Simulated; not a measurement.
# HSE06/def2-TZVPP (core potential) run of TlCl (SMILES [Cl][Tl])

Aim: the vertical singlet–triplet gap of TlCl at HSE06/def2-TZVPP (core potential), from 2 runs. 

Program for the calculation: unnamed code.

1 further run of the same task is left out (set aside as unsound or not needed).

### Step 1. The system as given

The species is TlCl (2 atoms), meant as a singlet with charge 0. As SMILES, `[Cl][Tl]`. Geometry: the measured bond length.

Bond lengths: Cl1–Tl2 2.485 Å.

### Step 2. The energy at HSE06/def2-TZVPP (core potential)

File molecule.yaml:

```yaml
crystal:
  periodic: [false, false, false]
  atoms:
    - symbol: Cl
      position_ang: [0.000000, 0.000000, 0.000000]
    - symbol: Tl
      position_ang: [0.000000, 0.000000, 2.484826]
basis:
  gaussian:
    orbitals: def2-TZVPP
hamiltonian:
  xc: hse06
accuracy: high
output: {orbitals: {seedname: orbitals}}
```

Command:

```console
$ dft run molecule.yaml --threads 1 --pin off --max-ram 3480MiB --events-out events.jsonl --progress --plain --runs-dir runs
```

The program printed:

```text
Warning: RAYON_NUM_THREADS=1 ignored (pool sized by the plan → 1); use --threads N
Functional definition: HSE06
  name "HSE06"
  parameter a = 0.25
  parameter omega = 0.11/bohr
  exchange = pbe_x - a*pbe_x_sr(omega) + a*exact_x_sr(omega)
  correlation = pbe_c
1423 factors; integrals over basis functions are off by at most 3.5e-9 eV
97 factors; integrals over basis functions are off by at most 1.8e-9 eV
mean field evaluation 1: about -17213.8677 eV, gradient 2.1e1 eV
mean field evaluation 2: about -17207.2488 eV, gradient 5.2e1 eV
mean field evaluation 4: about -17215.2339 eV, gradient 1.8e0 eV
mean field evaluation 8: about -17215.2654 eV, gradient 8.9e-2 eV
mean field evaluation 16: about -17215.2655 eV, gradient 2.0e-6 eV
mean field -17215.26547775 eV, -632.6493373812 hartree, gradient 2.1e-8 eV, S^2 0.000000; 0 other end points of the search recorded, 0 dependent functions left out
reference -17215.26548126 eV, -632.6493375104 hartree; 19, 19 occupied and 73, 73 virtual orbitals, 1423 factors
Total energy: -17215.26548126 eV, -632.6493375104 hartree
```

It took 6.9 s on 1 thread of Arm Neoverse V1, shared host; peak memory 0.23 GiB.

### Step 3. The triplet at the same level

File in.yaml:

```yaml
crystal:
  periodic: [false, false, false]
  atoms:
    - {symbol: Cl, position_ang: [0.000000, 0.000000, 0.000000]}
    - {symbol: Tl, position_ang: [0.000000, 0.000000, 2.484826]}
basis:
  gaussian: {orbitals: def2-TZVPP}
magnetization: {spin_polarized: true, initial_magnetization: 2}
hamiltonian: {xc: {name: HSE06}}
accuracy: high
output: {orbitals: {seedname: orbitals}}
```

Command:

```console
$ dft run in.yaml --threads 1 --pin off --max-ram 3480MiB --events-out events.jsonl --progress --plain --runs-dir runs
```

The program printed, cut to the lines that bear on the results:

```text
Warning: RAYON_NUM_THREADS=1 ignored (pool sized by the plan → 1); use --threads N
[... 6 set-up lines as earlier in the session ...]
1423 factors; integrals over basis functions are off by at most 3.5e-9 eV
97 factors; integrals over basis functions are off by at most 1.8e-9 eV
mean field evaluation 1: about -17210.6790 eV, gradient 9.1e0 eV
mean field evaluation 2: about -17209.8999 eV, gradient 1.6e1 eV
mean field evaluation 4: about -17211.1686 eV, gradient 1.3e0 eV
mean field evaluation 8: about -17211.2040 eV, gradient 9.6e-2 eV
mean field evaluation 16: about -17211.2040 eV, gradient 6.6e-5 eV
mean field evaluation 32: about -17211.2040 eV, gradient 5.8e-6 eV
mean field -17211.20404791 eV, -632.5000825875 hartree, gradient 4.8e-8 eV, S^2 2.008202; 3 other end points of the search recorded, 0 dependent functions left out
reference -17211.20405153 eV, -632.5000827206 hartree; 20, 18 occupied and 72, 74 virtual orbitals, 1423 factors
Total energy: -17211.20405153 eV, -632.5000827206 hartree
```

Wall time 17 s (1 thread of Arm Neoverse V1, shared host); peak memory 0.33 GiB.

### Step 4. Outcome

At HSE06/def2-TZVPP (core potential):

| quantity | value |
| --- | --- |
| singlet: total energy | -632.64934 Eh |
| singlet: HOMO energy | -7.08 eV |
| singlet: LUMO energy | -2.09 eV |
| singlet: HOMO–LUMO gap | 4.99 eV |
| triplet: total energy | -632.50008 Eh |
| triplet: HOMO energy (highest over α and β) | -3.40 eV |
| triplet: ⟨S²⟩ | 2.008 |
| vertical energy of the triplet above the singlet | 4.061 eV |

At this shape the triplet lies 4.06 eV (392 kJ/mol) above the singlet.
